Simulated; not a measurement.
Working through energies of removing a hydrogen of CH5GeNOS, SMILES OC1[NH][GeH2][S]1

Program: the Python package of the program (0.2.0).

Typed at the interpreter:
```pycon
>>> import dft as az
>>> def total_energy(molecule, charge=0, unpaired=0):
...     calc = (
...         molecule.calculation()
...         .basis(gaussian="6-31G*")
...         .correlation("mp2")
...         .accuracy("medium")
...     )
...     if charge:
...         calc = calc.charge(charge)
...     if unpaired:
...         calc = calc.spin("collinear", total=unpaired)
...     report = calc.run(threads=1, pin="off").report
...     if report["published_state_doubts"]:
...         print("  doubts:", report["published_state_doubts"])
...     return report["free_energy_ev"]
...
>>> GEOMETRY = """
... O     0.37260    0.44410    1.87730
... C    -0.37990    0.54740    0.65080
... N    -0.68230   -0.80510    0.11850
... Ge    0.32090   -0.59630   -1.47670
... S     0.65900    1.35820   -0.66670
... H     0.38530    1.43860    2.19390
... H    -1.30940    1.10050    0.78180
... H    -0.06760   -1.49360    0.67640
... H    -0.72770   -0.54350   -2.63210
... H     1.51220   -1.50130   -1.52030
... """
>>> def without(molecule, index):
...     rest = az.Crystal.molecule()
...     for i, site in enumerate(molecule.cartesian_sites):
...         if i != index:
...             rest = rest.atom(site.symbol, site.position_ang)
...     return rest
...
>>> system = az.Crystal.molecule()
>>> for line in GEOMETRY.strip().splitlines():
...     symbol, *xyz = line.split()
...     system = system.atom(symbol, [float(v) for v in xyz])
...
>>> whole = total_energy(system, 0)
>>> hydrogen = total_energy(az.Crystal.molecule().atom("H", (0, 0, 0)), 0, 1)
>>> print(f"E(molecule) = {whole:.5f} eV, E(H) = {hydrogen:.5f} eV")
E(molecule) = -71933.09349 eV, E(H) = -13.55761 eV
>>> for index in [5, 6, 7]:
...     radical = total_energy(without(system, index), 0, 1)
...     print(f"H{index}: homolysis {(radical + hydrogen - whole):.3f} eV")
...
H5: homolysis 4.434 eV
H6: homolysis 4.131 eV
H7: homolysis 4.372 eV
```

Caveats:
- The settings weren't tested for convergence.
- The geometry is a force-field or estimated start, not a minimum of this method, and the basis set is short of its limit. All parts are taken at fixed geometry, without zero-point energy.
- Timing: 48 s on 1 thread of Arm Neoverse V1, on a shared host, peak memory 0.47 GiB.
